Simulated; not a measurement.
Working through an atomisation energy of H₇OPSi₂, SMILES OP([SiH3])[SiH3]

Program: an electronic-structure code through its Python package.

Run as a notebook:

**Cell 1**
```python
from collections import Counter

import dft
```

**Cell 2**
```python
BASIS = "def2-TZVP"
FUNCTIONAL = "r2scan0"
```

**Cell 3**
```python
def single_point(molecule, charge=0, unpaired=0):
    calc = (
        molecule.calculation()
        .basis(gaussian=BASIS)
        .functional(FUNCTIONAL)
    )
    if charge:
        calc = calc.charge(charge)
    if unpaired:
        calc = calc.spin("collinear", total=unpaired)
    return calc.run(threads=1).report["free_energy_ev"]
```

**Cell 4**
```python
molecule = (
    dft.Crystal.molecule()
    .atom("O", [-0.3391, 1.953, -0.1717])
    .atom("P", [0.7455, 0.8373, -0.269])
    .atom("Si", [0.4113, -0.2303, 1.653])
    .atom("Si", [-0.2154, -0.728, -1.4628])
    .atom("H", [-0.2493, 2.6859, -0.8849])
    .atom("H", [0.9249, 0.6473, 2.7741])
    .atom("H", [1.2712, -1.4801, 1.6544])
    .atom("H", [-0.9509, -0.5404, 1.869])
    .atom("H", [-1.6354, -1.0049, -0.8698])
    .atom("H", [-0.4249, -0.2266, -2.8237])
    .atom("H", [0.5277, -1.9703, -1.448])
)
```

**Cell 5**
```python
# unpaired electrons of the ground-state atoms
unpaired = {"O": 2, "P": 3, "Si": 2, "H": 1}
counts = Counter(site.symbol for site in molecule.cartesian_sites)
atom_energy = {s: single_point(dft.Crystal.molecule().atom(s, (0, 0, 0)), 0, unpaired[s]) for s in counts}
whole = single_point(molecule, 0, 0)
for s, e in atom_energy.items():
    print(f"{s:2s} x{counts[s]}  {e:14.5f} eV")
print(f"H7OPSi2: {whole:.5f} eV")
split = sum(counts[s] * e for s, e in atom_energy.items()) - whole
print(f"atomisation energy (no zero-point term): {split:.3f} eV, {split / sum(counts.values()):.3f} eV an atom")
```
Output:
```text
O  x1     -2042.38751 eV
P  x1     -9285.53574 eV
Si x2     -7873.33412 eV
H  x7       -13.60215 eV
H7OPSi2: -27202.57789 eV
atomisation energy (no zero-point term): 32.771 eV, 2.979 eV an atom
```

32.771 eV from the electronic energies, without the zero-point term.

Caveats:
- Total energies depend on the basis set; only differences at equal settings carry meaning.
- The geometry is a force-field or estimated start, not a minimum of this method, and the basis set is short of its limit. All parts are taken at fixed geometry, without zero-point energy.
- The whole script took 15 s on 1 thread of Arm Neoverse V1, on a shared host, peak memory 0.42 GiB.

(Lines on the test bed's own set-up are left out of the output.)
